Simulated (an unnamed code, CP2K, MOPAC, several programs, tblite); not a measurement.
Energy against volume for ZnCdO2 as one 4-atom ordering (P3m1) on the wurtzite lattice, at fixed shape and fractional coordinates, computed by several methods (PBE and r2SCAN, where shown, with plane waves in the unnamed code); the cell shown is that of r2SCAN. With free coordinates or axes held, a curve is too stiff, and on another method's shape its minimum isn't the method's own volume. The symmetry is P3m1 (No. 156, trigonal); conventional cell a = 3.381 Å, c = 5.623 Å, 13.91 Å³ an atom. Zn is surrounded by 4 O at 1.94–2.03 Å; Cd is surrounded by 4 O at 2.16–2.20 Å; O is surrounded by 1 Zn at 1.94 Å and 3 Cd at 2.16 Å; O is surrounded by 3 Zn at 2.03 Å and 1 Cd at 2.20 Å. Note: simulated data, non-magnetic, for a generated structure that need not be the stable one. Energies count from each curve's lowest point; fits are third-order Birch-Murnaghan.

```
Zn Cd O
1.0
     3.38050    0.00000    0.00000
    -1.69025    2.92760    0.00000
     0.00000    0.00000    5.62314
Zn Cd O
1 1 2
Direct
  0.33333 0.66667 0.00004
  0.66667 0.33333 0.50733
  0.33333 0.66667 0.34435
  0.66667 0.33333 0.89828
```

r2SCAN, on the shape of its own relaxed cell:
```csv
V (Å³/atom),E (meV/atom)
13.078,22.20
13.495,5.23
13.913,0.00
14.330,4.71
14.747,17.86
```
V₀ = 13.91 Å³ an atom and B₀ = 127 GPa.

PM7 (MOPAC), on the shape of the cell shown, as a cluster of 72 atoms at the zone centre:
```csv
V (Å³/atom),E (meV/atom)
12.243,391.79
13.078,152.33
13.913,30.50
14.747,0.00
15.582,35.45
```

Problem. PBE/SZV (CP2K), on the shape of the cell shown, gives
```tsv
V (Å³/atom)	E (meV/atom)
12.243	270.37
13.078	119.35
13.913	35.09
14.747	0.00
15.582	0.33
```
What equilibrium volume and bulk modulus follow?

Solution. V₀ = 15.14 Å³ an atom and B₀ = 107 GPa.

GFN2-xTB (tblite), on the shape of the cell shown, as a cluster of 72 atoms at the zone centre:

| V (Å³/atom) | E (meV/atom) |
| --- | --- |
| 12.243 | 0.00 |
| 13.078 | 9.80 |
| 13.913 | 33.72 |
| 14.747 | 68.86 |
| 15.582 | 113.11 |

The lowest point is an end point, so the minimum isn't bracketed.

GFN1-xTB (tblite), on the shape of the cell shown, as a cluster of 72 atoms at the zone centre:
```tsv
V (Å³/atom)	E (meV/atom)
12.243	229.62
13.078	130.82
13.913	64.65
14.747	22.96
15.582	0.00
```
The lowest point is an end point, so the minimum isn't bracketed.

Wall-clock times, where recorded: r2SCAN single point in the unnamed code (5 runs, 4 atoms), 9.4 to 10 s each on 2 threads. They ran on Arm Neoverse V1. Each time covers all that its run computed. The hosts were shared, and the unnamed code was a development build.
